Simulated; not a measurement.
# Rb: one candidate of a structure search, part 2 of 3

The task: take a trial cell of Rb to zero force and stress.

DFT PBE, scalar-relativistic, plane waves, PAW. Earlier steps stand in the parts before.

## 3. A loose first relaxation

input.yaml reads:

```yaml
crystal:
  lattice:
    - [6.326087, 0.0, 0.0]
    - [-1.331051, 6.184471, 0.0]
    - [0.0, 0.0, 14.0]
  atoms:
    - { symbol: Rb, position: [0.81728958, 0.18271042, 0.5] }
    - { symbol: Rb, position: [0.18271042, 0.81728958, 0.5] }
  periodic: [true, true, false]
basis:
  ecutwfc: 420
kpoints:
  mp_grid: { grid: [4, 4, 1] }
hamiltonian:
  xc: pbe
scf:
  occupations: { method: gaussian, width: 0.1 }
  lower_state_search: "off"
output:
  forces: true
  stress: true
  eigenvalues: true
relax:
  adjacent_minimum: "off"
  f_tol: 0.04
  max_steps: 70
  cell: { stress_2d_tol: 0.16 }
```

Launch:

```bash
> dft run input.yaml --threads 1 --pin off --max-ram 2560MiB --backend cpu --events-out ev --progress --plain --runs-dir out
```

The log of the run:

```text
Warning: crystal.periodic: the lattice vector that does not repeat stood 0.000° off the slab's normal, 14.000 Å along it as the deck builds it. The run solves the slab on a vector along the normal, 23.800 Å long, with every atom where it was (on the deck's vector they left 14.00 Å outside them, and the widest stretch free of ions among them is 0.00 Å). A fractional position that the run reports is one of the run's cell, which starts as this one, and not of the deck's: it goes into a deck with that cell's vectors. The slab on that cell runs as it stands in a deck that lists each atom with its symbol and moment, types crystal.periodic and leaves out crystal.checkpoint, crystal.saddle_side, crystal.structure_sha256, crystal.space_group, crystal.setting, crystal.reduce_to_primitive, crystal.supercell, crystal.defects and each atom's wyckoff. Where those keys changed the vectors of the plane, lay the indices of each lattice_plane and lattice_line anew on these rows. Along the normal they count this vector already. An outside_sphere can name other atoms there (type this run's as sites). In the order of the run's atom list the slab is: crystal.lattice: [[6.326087, 0.0, 0.0], [-1.331051, 6.184471, 0.0], [0.0, -0.0, 23.8]]; position: [0.81728958, 0.18271042, 0.2941176470588235]; position: [0.18271042, 0.8172895800000001, 0.2941176470588235];
Warning: RAYON_NUM_THREADS=1 ignored (pool sized by the plan → 1); use --threads N
crystal.periodic: the lattice vector that does not repeat stood 0.000° off the slab's normal, 14.000 Å along it as the deck builds it. The run solves the slab on a vector along the normal, 23.800 Å long, with every atom where it was (on the deck's vector they left 14.00 Å outside them, and the widest stretch free of ions among them is 0.00 Å). A fractional position that the run reports is one of the run's cell, which starts as this one, and not of the deck's: it goes into a deck with that cell's vectors. The slab on that cell runs as it stands in a deck that lists each atom with its symbol and moment, types crystal.periodic and leaves out crystal.checkpoint, crystal.saddle_side, crystal.structure_sha256, crystal.space_group, crystal.setting, crystal.reduce_to_primitive, crystal.supercell, crystal.defects and each atom's wyckoff. Where those keys changed the vectors of the plane, lay the indices of each lattice_plane and lattice_line anew on these rows. Along the normal they count this vector already. An outside_sphere can name other atoms there (type this run's as sites). In the order of the run's atom list the slab is: crystal.lattice: [[6.326087, 0.0, 0.0], [-1.331051, 6.184471, 0.0], [0.0, -0.0, 23.8]]; position: [0.81728958, 0.18271042, 0.2941176470588235]; position: [0.18271042, 0.8172895800000001, 0.2941176470588235];
Engine: dft, aarch64-unknown-linux-gnu
Pseudopotentials: kind: paw
Pseudopotential: Rb, paw, valence charge 9, recommended cutoff 420 eV (normal), Rb.paw
Functional definition: PBE
  parameter kappa = 0.804
  parameter beta = 0.06672455060314922
  exchange = pbe_x(kappa = kappa, mu = beta*pi^2/3)
  correlation = pbe_c(beta = beta)
Crystal: 2 atoms, lattice volume = 931.139 Å³
Basis set: ecut = 420 eV, 18299 PW (Γ), exchange–correlation on 90×90×320 points (8 copies of the dense FFT grid, shifted against one another)
Bands: 13, of which v1, the nominal top of the filled ones, is band 9 counted from 1 (8 counted from 0)
Symmetry: 8 space group operations
Space group: Cmmm (ITA 65), of the structure as read, at distance tolerance 9.8e-5 Å
k-points: 7 of 16
Non-local potential: Rb, projectors of the file, l = 0: 3, l = 1: 2, l = 2: 2
PAW form: soft (Blöchl's): semilocal exchange-correlation on the pseudo side does not see the compensation charge
PAW one-centre angular grid: Rb, 110 points (default); XC on 64 Gauss nodes
Initial density: superposition of atomic densities (neutral atoms: chi_scale 0, normalization atom), corrected by the library's trained network
Initial wavefunctions: pseudopotential atomic-orbital guess
Functional: x = pbe(κ = 0.804, μ = 0.2195149727645171), c = pbe(β = 0.06672455060314922)
SCF iter   1: F=—  HF=-6533.832935 eV  |F-HF|=—  |Δ(HF+E_count)|=         —  Δρ=4.32e-4  dr2=4.48e-3  ethr=1.77e-3  ⟨swp⟩=13.0  Hψ=880  notcnv=0
preconditioner: auto → LDOS  [insulator: Δε(μ)=0.282 eV  Ē_g=1.836 eV  σ=0.100 eV  W_gap=0.52  n_scr=48 (ndim 8)  ℏωp=1.7 eV  f_vac=0.708  D(μ)=1.62/eV (n_scr^D=4)  ε∞_Penn≈1.9  β→1.0]
SCF iter   2: F=—  HF=-6533.837370 eV  |F-HF|=—  |Δ(HF+E_count)|=   4.44e-3  Δρ=2.82e-4  dr2=1.06e-3  ethr=2.49e-5  ⟨swp⟩=3.1  Hψ=255  notcnv=0
SCF iter   3: F=—  HF=-6533.837469 eV  |F-HF|=—  |Δ(HF+E_count)|=   9.87e-5  Δρ=1.09e-4  dr2=3.52e-4  ethr=5.89e-6  ⟨swp⟩=2.4  Hψ=159  notcnv=0
SCF iter   4: F=—  HF=-6533.837491 eV  |F-HF|=—  |Δ(HF+E_count)|=   2.17e-5  Δρ=5.97e-5  dr2=6.09e-5  ethr=1.96e-6  ⟨swp⟩=2.0  Hψ=140  notcnv=0
SCF iter   5: F=—  HF=-6533.837460 eV  |F-HF|=—  |Δ(HF+E_count)|=   3.12e-5  Δρ=1.33e-5  dr2=3.97e-6  ethr=3.38e-7  ⟨swp⟩=2.1  Hψ=144  notcnv=0
SCF iter   6: F=—  HF=-6533.837462 eV  |F-HF|=—  |Δ(HF+E_count)|=   2.05e-6  Δρ=3.01e-6  dr2=2.09e-7  ethr=2.20e-8  ⟨swp⟩=3.0  Hψ=149  notcnv=0
SCF iter   7: F=-6533.837462 eV  HF=-6533.837462 eV  |F-HF|=8.33e-9  |Δ(HF+E_count)|=   3.10e-7  Δρ=5.87e-7  dr2=6.76e-9  ethr=5.56e-10  ⟨swp⟩=14.1  Hψ=705  notcnv=0
SCF 1 converged in 7 iterations: F = -6533.837462 eV  dr2 = 6.76e-9
relax step   1: F+E_penalty+E_count = -6533.83746206 eV  Δ(F+E_penalty+E_count) = +0.000e0 eV  max|allowed force component| = 3.733e-1 eV/Å  Δτ_max = 0.0000 Å  P = +0.549 N/m  Ω = 931.139 Å³  fix = [c, alpha, beta]  reactions: c +0.000 N/m  (7 SCF iters, dr2 threshold 1.00e-7 eV, accepted)
Crystal: 2 atoms, lattice volume = 941.644 Å³
Basis set: ecut = 420 eV, 18483 PW (Γ), exchange–correlation on 90×90×320 points (8 copies of the dense FFT grid, shifted against one another)
Initial density: handed on by an earlier stage of this run
Initial wavefunctions: those handed on with the density
iter 1 solved again at ethr=3.99e-6 eV; its pass at ethr=3.10e-3 eV (dr2=7.18e-4 eV) is discarded
SCF iter   1: F=—  HF=-6533.898160 eV  |F-HF|=—  |Δ(HF+E_count)|=         —  Δρ=1.25e-4  dr2=6.53e-4  ethr=3.99e-6  ⟨swp⟩=4.6  Hψ=1001  notcnv=0
preconditioner: auto → LDOS  [insulator: Δε(μ)=0.281 eV  Ē_g=1.842 eV  σ=0.100 eV  W_gap=0.53  n_scr=48 (ndim 8)  ℏωp=1.7 eV  f_vac=0.714  D(μ)=1.68/eV (n_scr^D=4)  ε∞_Penn≈1.9  β→1.0]
SCF iter   2: F=—  HF=-6533.898127 eV  |F-HF|=—  |Δ(HF+E_count)|=   3.31e-5  Δρ=8.38e-5  dr2=8.29e-5  ethr=3.63e-6  ⟨swp⟩=2.0  Hψ=140  notcnv=0
SCF iter   3: F=—  HF=-6533.898092 eV  |F-HF|=—  |Δ(HF+E_count)|=   3.48e-5  Δρ=4.30e-5  dr2=4.17e-5  ethr=4.60e-7  ⟨swp⟩=2.0  Hψ=154  notcnv=0
SCF iter   4: F=—  HF=-6533.898085 eV  |F-HF|=—  |Δ(HF+E_count)|=   7.20e-6  Δρ=9.97e-6  dr2=1.51e-6  ethr=2.32e-7  ⟨swp⟩=2.0  Hψ=139  notcnv=0
SCF iter   5: F=—  HF=-6533.898086 eV  |F-HF|=—  |Δ(HF+E_count)|=   6.33e-7  Δρ=3.14e-6  dr2=2.89e-7  ethr=1.11e-9  ⟨swp⟩=10.6  Hψ=626  notcnv=0
SCF iter   6: F=-6533.898086 eV  HF=-6533.898086 eV  |F-HF|=1.28e-8  |Δ(HF+E_count)|=   1.39e-7  Δρ=6.56e-7  dr2=1.10e-8  ethr=1.11e-9  ⟨swp⟩=6.6  Hψ=410  notcnv=0
SCF 2 converged in 6 iterations: F = -6533.898086 eV  dr2 = 1.10e-8
relax step   2: F+E_penalty+E_count = -6533.89808582 eV  Δ(F+E_penalty+E_count) = -6.062e-2 eV  max|allowed force component| = 3.068e-1 eV/Å  Δτ_max = 0.0557 Å  P = +0.478 N/m  Ω = 941.644 Å³  energy of the carried Pulay correction = -2.428e-6 eV  fix = [c, alpha, beta]  reactions: c +0.000 N/m  (6 SCF iters, dr2 threshold 2.00e-7 eV, accepted)
Crystal: 2 atoms, lattice volume = 973.118 Å³
Basis set: ecut = 420 eV, 19047 PW (Γ), exchange–correlation on 90×90×320 points (8 copies of the dense FFT grid, shifted against one another)
iter 1 solved again at ethr=3.13e-5 eV; its pass at ethr=3.10e-3 eV (dr2=5.63e-3 eV) is discarded
SCF iter   1: F=—  HF=-6534.038623 eV  |F-HF|=—  |Δ(HF+E_count)|=         —  Δρ=3.26e-4  dr2=5.10e-3  ethr=3.13e-5  ⟨swp⟩=3.9  Hψ=1092  notcnv=0
preconditioner: auto → LDOS  [insulator: Δε(μ)=0.300 eV  Ē_g=1.845 eV  σ=0.100 eV  W_gap=0.61  n_scr=48 (ndim 8)  ℏωp=1.7 eV  f_vac=0.714  D(μ)=2.14/eV (n_scr^D=4)  ε∞_Penn≈1.8  β→1.0]
SCF iter   2: F=—  HF=-6534.038607 eV  |F-HF|=—  |Δ(HF+E_count)|=   1.55e-5  Δρ=2.55e-4  dr2=7.42e-4  ethr=2.83e-5  ⟨swp⟩=2.0  Hψ=140  notcnv=0
SCF iter   3: F=—  HF=-6534.038540 eV  |F-HF|=—  |Δ(HF+E_count)|=   6.73e-5  Δρ=1.07e-4  dr2=3.20e-4  ethr=4.12e-6  ⟨swp⟩=2.0  Hψ=154  notcnv=0
SCF iter   4: F=—  HF=-6534.038499 eV  |F-HF|=—  |Δ(HF+E_count)|=   4.07e-5  Δρ=3.77e-5  dr2=4.28e-5  ethr=1.78e-6  ⟨swp⟩=2.3  Hψ=140  notcnv=0
SCF iter   5: F=—  HF=-6534.038451 eV  |F-HF|=—  |Δ(HF+E_count)|=   4.89e-5  Δρ=8.64e-6  dr2=3.36e-6  ethr=2.38e-7  ⟨swp⟩=2.6  Hψ=144  notcnv=0
SCF iter   6: F=-6534.038451 eV  HF=-6534.038451 eV  |F-HF|=7.03e-8  |Δ(HF+E_count)|=   2.95e-7  Δρ=1.70e-6  dr2=9.13e-8  ethr=1.11e-9  ⟨swp⟩=9.0  Hψ=642  notcnv=0
SCF 3 converged in 6 iterations: F = -6534.038451 eV  dr2 = 9.13e-8
relax step   3: F+E_penalty+E_count = -6534.03845090 eV  Δ(F+E_penalty+E_count) = -1.404e-1 eV  max|allowed force component| = 1.447e-1 eV/Å  Δτ_max = 0.1928 Å  P = +0.282 N/m  Ω = 973.118 Å³  energy of the carried Pulay correction = -9.542e-6 eV  fix = [c, alpha, beta]  reactions: c +0.000 N/m  (6 SCF iters, dr2 threshold 2.00e-7 eV, accepted)
Crystal: 2 atoms, lattice volume = 1011.733 Å³
Basis set: ecut = 420 eV, 19717 PW (Γ), exchange–correlation on 90×90×320 points (8 copies of the dense FFT grid, shifted against one another)
iter 1 solved again at ethr=1.11e-5 eV; its pass at ethr=3.10e-3 eV (dr2=2.00e-3 eV) is discarded
SCF iter   1: F=—  HF=-6534.117378 eV  |F-HF|=—  |Δ(HF+E_count)|=         —  Δρ=2.27e-4  dr2=1.99e-3  ethr=1.11e-5  ⟨swp⟩=3.3  Hψ=1088  notcnv=0
preconditioner: auto → LDOS  [insulator: Δε(μ)=0.326 eV  Ē_g=1.833 eV  σ=0.100 eV  W_gap=0.82  n_scr=48 (ndim 8)  ℏωp=1.7 eV  f_vac=0.714  D(μ)=2.66/eV (n_scr^D=4)  ε∞_Penn≈1.8  β→1.0]
SCF iter   2: F=—  HF=-6534.118108 eV  |F-HF|=—  |Δ(HF+E_count)|=   7.30e-4  Δρ=1.88e-4  dr2=3.90e-4  ethr=1.11e-5  ⟨swp⟩=2.0  Hψ=140  notcnv=0
SCF iter   3: F=—  HF=-6534.118022 eV  |F-HF|=—  |Δ(HF+E_count)|=   8.60e-5  Δρ=4.01e-5  dr2=5.86e-5  ethr=2.16e-6  ⟨swp⟩=2.0  Hψ=139  notcnv=0
SCF iter   4: F=—  HF=-6534.117988 eV  |F-HF|=—  |Δ(HF+E_count)|=   3.41e-5  Δρ=1.29e-5  dr2=6.17e-6  ethr=3.26e-7  ⟨swp⟩=2.3  Hψ=131  notcnv=0
SCF iter   5: F=—  HF=-6534.117988 eV  |F-HF|=—  |Δ(HF+E_count)|=   1.36e-8  Δρ=3.52e-6  dr2=5.68e-7  ethr=3.43e-8  ⟨swp⟩=2.6  Hψ=144  notcnv=0
SCF iter   6: F=-6534.117988 eV  HF=-6534.117988 eV  |F-HF|=1.89e-8  |Δ(HF+E_count)|=   5.69e-8  Δρ=8.99e-7  dr2=3.00e-8  ethr=1.11e-9  ⟨swp⟩=10.3  Hψ=589  notcnv=0
SCF 4 converged in 6 iterations: F = -6534.117988 eV  dr2 = 3.00e-8
relax step   4: F+E_penalty+E_count = -6534.11798790 eV  Δ(F+E_penalty+E_count) = -7.954e-2 eV  max|allowed force component| = 6.283e-2 eV/Å  Δτ_max = 0.1901 Å  P = +0.113 N/m  Ω = 1011.733 Å³  energy of the carried Pulay correction = -1.796e-5 eV  fix = [c, alpha, beta]  reactions: c +0.000 N/m  (6 SCF iters, dr2 threshold 2.00e-7 eV, accepted)
Crystal: 2 atoms, lattice volume = 1034.176 Å³
Basis set: ecut = 420 eV, 20213 PW (Γ), exchange–correlation on 90×90×320 points (8 copies of the dense FFT grid, shifted against one another)
iter 1 solved again at ethr=5.08e-6 eV; its pass at ethr=3.10e-3 eV (dr2=9.15e-4 eV) is discarded
SCF iter   1: F=—  HF=-6534.152510 eV  |F-HF|=—  |Δ(HF+E_count)|=         —  Δρ=1.80e-4  dr2=6.96e-4  ethr=5.08e-6  ⟨swp⟩=4.0  Hψ=1033  notcnv=0
preconditioner: auto → LDOS  [insulator: Δε(μ)=0.224 eV  Ē_g=1.825 eV  σ=0.100 eV  W_gap=0.75  n_scr=48 (ndim 8)  ℏωp=1.6 eV  f_vac=0.715  D(μ)=2.56/eV (n_scr^D=4)  ε∞_Penn≈1.8  β→1.0]
SCF iter   2: F=—  HF=-6534.153644 eV  |F-HF|=—  |Δ(HF+E_count)|=   1.13e-3  Δρ=1.44e-4  dr2=3.28e-4  ethr=3.86e-6  ⟨swp⟩=2.6  Hψ=160  notcnv=0
SCF iter   3: F=—  HF=-6534.153570 eV  |F-HF|=—  |Δ(HF+E_count)|=   7.38e-5  Δρ=2.55e-5  dr2=1.34e-5  ethr=1.82e-6  ⟨swp⟩=2.0  Hψ=139  notcnv=0
SCF iter   4: F=—  HF=-6534.153556 eV  |F-HF|=—  |Δ(HF+E_count)|=   1.41e-5  Δρ=9.27e-6  dr2=3.83e-6  ethr=7.44e-8  ⟨swp⟩=3.4  Hψ=160  notcnv=0
SCF iter   5: F=—  HF=-6534.153557 eV  |F-HF|=—  |Δ(HF+E_count)|=   1.07e-6  Δρ=3.33e-6  dr2=2.72e-7  ethr=2.13e-8  ⟨swp⟩=2.3  Hψ=123  notcnv=0
SCF iter   6: F=-6534.153557 eV  HF=-6534.153557 eV  |F-HF|=2.96e-9  |Δ(HF+E_count)|=  3.97e-10  Δρ=6.79e-7  dr2=9.68e-9  ethr=1.11e-9  ⟨swp⟩=11.6  Hψ=602  notcnv=0
the search or the solves at the SCF's close seem to have found levels that the self-consistency loop had missed (the run counts 1). By its estimate they hold under 1e-12 electrons; where the run keeps them, the occupations were computed again with them
SCF 5 converged in 6 iterations: F = -6534.153557 eV  dr2 = 9.68e-9
relax step   5: F+E_penalty+E_count = -6534.15355706 eV  Δ(F+E_penalty+E_count) = -3.557e-2 eV  max|allowed force component| = 7.131e-3 eV/Å  Δτ_max = 0.2000 Å  P = +0.024 N/m  Ω = 1034.176 Å³  energy of the carried Pulay correction = -2.270e-5 eV  fix = [c, alpha, beta]  reactions: c +0.000 N/m  (6 SCF iters, dr2 threshold 2.00e-7 eV, accepted)
Crystal: 2 atoms, lattice volume = 1042.886 Å³
Basis set: ecut = 420 eV, 20329 PW (Γ), exchange–correlation on 90×90×320 points (8 copies of the dense FFT grid, shifted against one another)
iter 1 solved again at ethr=4.43e-7 eV; its pass at ethr=3.10e-3 eV (dr2=7.98e-5 eV) is discarded
SCF iter   1: F=—  HF=-6534.156717 eV  |F-HF|=—  |Δ(HF+E_count)|=         —  Δρ=5.88e-5  dr2=5.46e-5  ethr=4.43e-7  ⟨swp⟩=4.7  Hψ=995  notcnv=0
preconditioner: auto → LDOS  [insulator: Δε(μ)=0.181 eV  Ē_g=1.818 eV  σ=0.100 eV  W_gap=0.70  n_scr=44 (ndim 8)  ℏωp=1.6 eV  f_vac=0.714  D(μ)=2.89/eV (n_scr^D=4)  ε∞_Penn≈1.8  β→1.0]
SCF iter   2: F=—  HF=-6534.156918 eV  |F-HF|=—  |Δ(HF+E_count)|=   2.01e-4  Δρ=3.77e-5  dr2=3.80e-5  ethr=3.03e-7  ⟨swp⟩=2.0  Hψ=141  notcnv=0
SCF iter   3: F=—  HF=-6534.156918 eV  |F-HF|=—  |Δ(HF+E_count)|=   4.36e-7  Δρ=1.44e-5  dr2=5.78e-6  ethr=2.11e-7  ⟨swp⟩=2.0  Hψ=140  notcnv=0
SCF iter   4: F=—  HF=-6534.156914 eV  |F-HF|=—  |Δ(HF+E_count)|=   3.98e-6  Δρ=5.26e-6  dr2=9.23e-7  ethr=3.21e-8  ⟨swp⟩=2.9  Hψ=159  notcnv=0
SCF iter   5: F=—  HF=-6534.156877 eV  |F-HF|=—  |Δ(HF+E_count)|=   3.70e-5  Δρ=1.31e-6  dr2=2.41e-8  ethr=5.13e-9  ⟨swp⟩=2.7  Hψ=148  notcnv=0
SCF iter   6: F=—  HF=-6534.156877 eV  |F-HF|=—  |Δ(HF+E_count)|=   5.16e-9  Δρ=3.50e-7  dr2=2.81e-9  ethr=1.34e-10  ⟨swp⟩=2.1  Hψ=153  notcnv=0
SCF iter   7: F=—  HF=-6534.156877 eV  |F-HF|=—  |Δ(HF+E_count)|=   2.37e-9  Δρ=8.21e-8  dr2=4.61e-10  ethr=1.56e-11  ⟨swp⟩=2.7  Hψ=150  notcnv=0
SCF iter   8: F=-6534.156877 eV  HF=-6534.156877 eV  |F-HF|=6.09e-11  |Δ(HF+E_count)|=  2.18e-10  Δρ=2.00e-8  dr2=1.88e-11  ethr=1.14e-12  ⟨swp⟩=9.0  Hψ=489  notcnv=0
SCF 6 converged in 8 iterations: F = -6534.156877 eV  dr2 = 1.88e-11
relax step   6: F+E_penalty+E_count = -6534.15687657 eV  Δ(F+E_penalty+E_count) = -3.320e-3 eV  max|allowed force component| = 1.515e-2 eV/Å  Δτ_max = 0.0708 Å  P = +0.005 N/m  Ω = 1042.886 Å³  energy of the carried Pulay correction = -2.451e-5 eV  fix = [c, alpha, beta]  reactions: c +0.000 N/m  (8 SCF iters, accepted)
Initial wavefunctions: pseudopotential atomic-orbital guess (no wavefunctions were taken with the density)
iter 1 solved again at ethr=3.33e-8 eV; its pass at ethr=3.10e-3 eV (dr2=6.00e-6 eV) is discarded
SCF iter   1: F=—  HF=-6534.156970 eV  |F-HF|=—  |Δ(HF+E_count)|=         —  Δρ=9.97e-6  dr2=1.20e-7  ethr=3.33e-8  ⟨swp⟩=9.0  Hψ=1234  notcnv=0
preconditioner: auto → LDOS  [insulator: Δε(μ)=0.181 eV  Ē_g=1.819 eV  σ=0.100 eV  W_gap=0.71  n_scr=44 (ndim 8)  ℏωp=1.6 eV  f_vac=0.714  D(μ)=2.89/eV (n_scr^D=4)  ε∞_Penn≈1.8  β→1.0]
SCF iter   2: F=—  HF=-6534.156935 eV  |F-HF|=—  |Δ(HF+E_count)|=   3.48e-5  Δρ=8.38e-7  dr2=5.35e-9  ethr=6.67e-10  ⟨swp⟩=2.3  Hψ=168  notcnv=0
SCF iter   3: F=—  HF=-6534.156935 eV  |F-HF|=—  |Δ(HF+E_count)|=   1.91e-9  Δρ=2.86e-7  dr2=1.12e-9  ethr=2.97e-11  ⟨swp⟩=2.1  Hψ=156  notcnv=0
SCF iter   4: F=-6534.156935 eV  HF=-6534.156935 eV  |F-HF|=1.40e-10  |Δ(HF+E_count)|=  1.09e-11  Δρ=7.05e-8  dr2=1.81e-10  ethr=1.14e-12  ⟨swp⟩=8.1  Hψ=518  notcnv=0
the search or the solves at the SCF's close seem to have found levels that the self-consistency loop had missed (the run counts 1). By its estimate they hold under 1e-12 electrons; where the run keeps them, the occupations were computed again with them
SCF 7 converged in 4 iterations: F = -6534.156935 eV  dr2 = 1.81e-10
relax step   7: F+E_penalty+E_count = -6534.15693495 eV  Δ(F+E_penalty+E_count) = -5.838e-5 eV  max|allowed force component| = 1.515e-2 eV/Å  Δτ_max = 0.0000 Å  P = +0.005 N/m  Ω = 1042.886 Å³  fix = [c, alpha, beta]  reactions: c +0.000 N/m  stress off target by 5.33e-2 N/m on what of the cell is left free  SCF on the basis re-selected at this cell (its energy is not comparable with the rows above)  (4 SCF iters)
basis re-selected at this cell: Δ(F+E_penalty+E_count) = -5.838e-5 eV, ΔP = +0.000 N/m vs the last step (what re-selecting the basis moved, of the pressure what is left beyond the Pulay correction that the steps carried, after the strain that the cell walked since its last selection, with what the two solves' SCF thresholds leave and, on support functions, any second-order correction that the steps lacked; it is no measure of the basis error at this ecutwfc). This SCF's stress stands 5.33e-2 N/m from its target on what of the cell is left free (relax.cell.stress_2d_tol is 1.60e-1 N/m) and its largest allowed force component is 1.52e-2 eV/Å (relax.f_tol is 4.00e-2 eV/Å): within both
SCF converged after 4 iterations
Free energy (F): -6534.156935 eV
Harris-Foulkes:  -6534.156935 eV  (|F-HF|=1.40e-10)
Internal energy: -6534.142500 eV  (E = F + TS)
E sigma→0 (E₀):  -6534.149717 eV
Entropy (-TS):   -0.014435 eV (-7.218 meV/atom)
Fermi energy:    -2.380816 eV
--- Per-component energies (eV) ---
  E_band       = -320.001870
  E_kinetic    = 380.730129
  E_local      = -4871.240818  (includes V_loc(G=0)·N_el)
  E_nonlocal   = 347.358441
  E_hartree    = 2083.226695
  E_xc         = -257.781641
  E_vxc        = -269.346899  (∫ρ·V_xc dr)
  E_paw        = -5236.061947  (= ΣΔE_a)
  E_vpaw       = -73.955767  (= ΣTr[D̂ρ^β])
  E_aug_tail   = -0.000002  (compensation charges beyond the density's cutoff)
  E_ewald      = 1019.626642
  E_smearing   = -0.014435  (= −TS)
  E_closure    = -0.000000  (closes the sum)
  Σ components = -6534.156935   (vs F -6534.156935, Δ=0.00e0)
--- Forces (eV/Å), atoms counted from 1 ---
  atom   1  Rb     0.01515215    -0.01223799     0.00000000
  atom   2  Rb    -0.01515215     0.01223799     0.00000000
  max |Σ_I F_I| component: 1.73e-18 eV/Å
--- 2D stress c σ (N/m, compression-positive) ---
       -0.005029       0.047113       0.000000
        0.047113       0.015250       0.000000
        0.000000       0.000000       0.000000
  P = ½ c Tr σ = 0.0051 N/m
--- Band table (eV; the first three rows and the last of 7) ---
  k-point 0: bands = ["-31.5780", "-31.5696", "-15.7232", "-15.6910", "-15.6680", "-15.6608", "-15.6102", "-15.5791", "-3.6008", "-1.6405 (-1.6408°)", "-1.2026 (-1.2026°)", "-0.6945", "0.0835"]
  k-point 1: bands = ["-31.5767", "-31.5708", "-15.7030", "-15.6876", "-15.6713", "-15.6546", "-15.6177", "-15.6011", "-3.3263", "-1.5485 (-1.5485°)", "-1.4803 (-1.4805°)", "-0.4777", "-0.3241"]
  k-point 2: bands = ["-31.5740", "-31.5735", "-15.6801", "-15.6787", "-15.6540", "-15.6523", "-15.6431", "-15.6301", "-2.5729", "-2.5448", "-1.0156 (-1.0157°)", "-1.0080", "-0.0594"]
  k-point 6: bands = ["-31.5759", "-31.5716", "-15.7318", "-15.6840", "-15.6794", "-15.6744", "-15.5957", "-15.5738", "-2.0089", "-1.6661", "-1.6259", "-1.3967", "-0.7851"]
  ° read free of the cell's end (the report's vacuum.weakly_bound_levels)
--- Relaxed structure (6 steps of the walk, 6 accepted, 1 SCFs on fresh bases) ---
  F+E_penalty+E_count = -6534.15693495 eV   max|allowed force component| = 1.515e-2 eV/Å   (the final SCF, on the basis selected at the relaxed cell)
  cell:  # Å, volume = 1042.8860 Å³
    - [6.618743053732722, 0.41710570836493577, 0.0]
    - [-0.984859433086245, 6.558337341151858, 0.0]
    - [0.0, 0.0, 23.8]
  atoms:
    - { symbol: Rb, position: [0.7452142913503039, 0.2547857086496961, 0.29411764705882354] }
    - { symbol: Rb, position: [0.25478570864969613, 0.745214291350304, 0.29411764705882354] }
```

Wall time 2 min (1 thread of Arm Neoverse N1, shared host); peak memory 0.7 GiB.

Relaxation path:

```
step  energy from step 1 (eV/cell)  largest force component (eV/Å)  area (Å²)
   1                        0.0000                          0.3733     39.124
   2                       -0.0606                          0.3068     39.565
   3                       -0.2010                          0.1447     40.887
   4                       -0.2805                          0.0628     42.510
   5                       -0.3161                          0.0071     43.453
   6                       -0.3194                          0.0152     43.819
   7                       -0.3195                          0.0152     43.819
```

Step 1 is the start. The plane-wave basis is chosen anew at step 7, where the geometry repeats and the energy can jump. The program itself set the box along c to 23.8 Å, to cut off the images.

```
                                               before          after
                                 a (Å)          6.326          6.632
                                 b (Å)          6.326          6.632
                                 γ (°)          102.1           94.9
                        area (Å²/atom)          19.56          21.91
thickness between outermost nuclei (Å)           0.00           0.00
                 shortest distance (Å)          3.597          4.484
                           layer group  cmmm (No. 47)  cmmm (No. 47)
```

(Continued in part 3 of 3.)
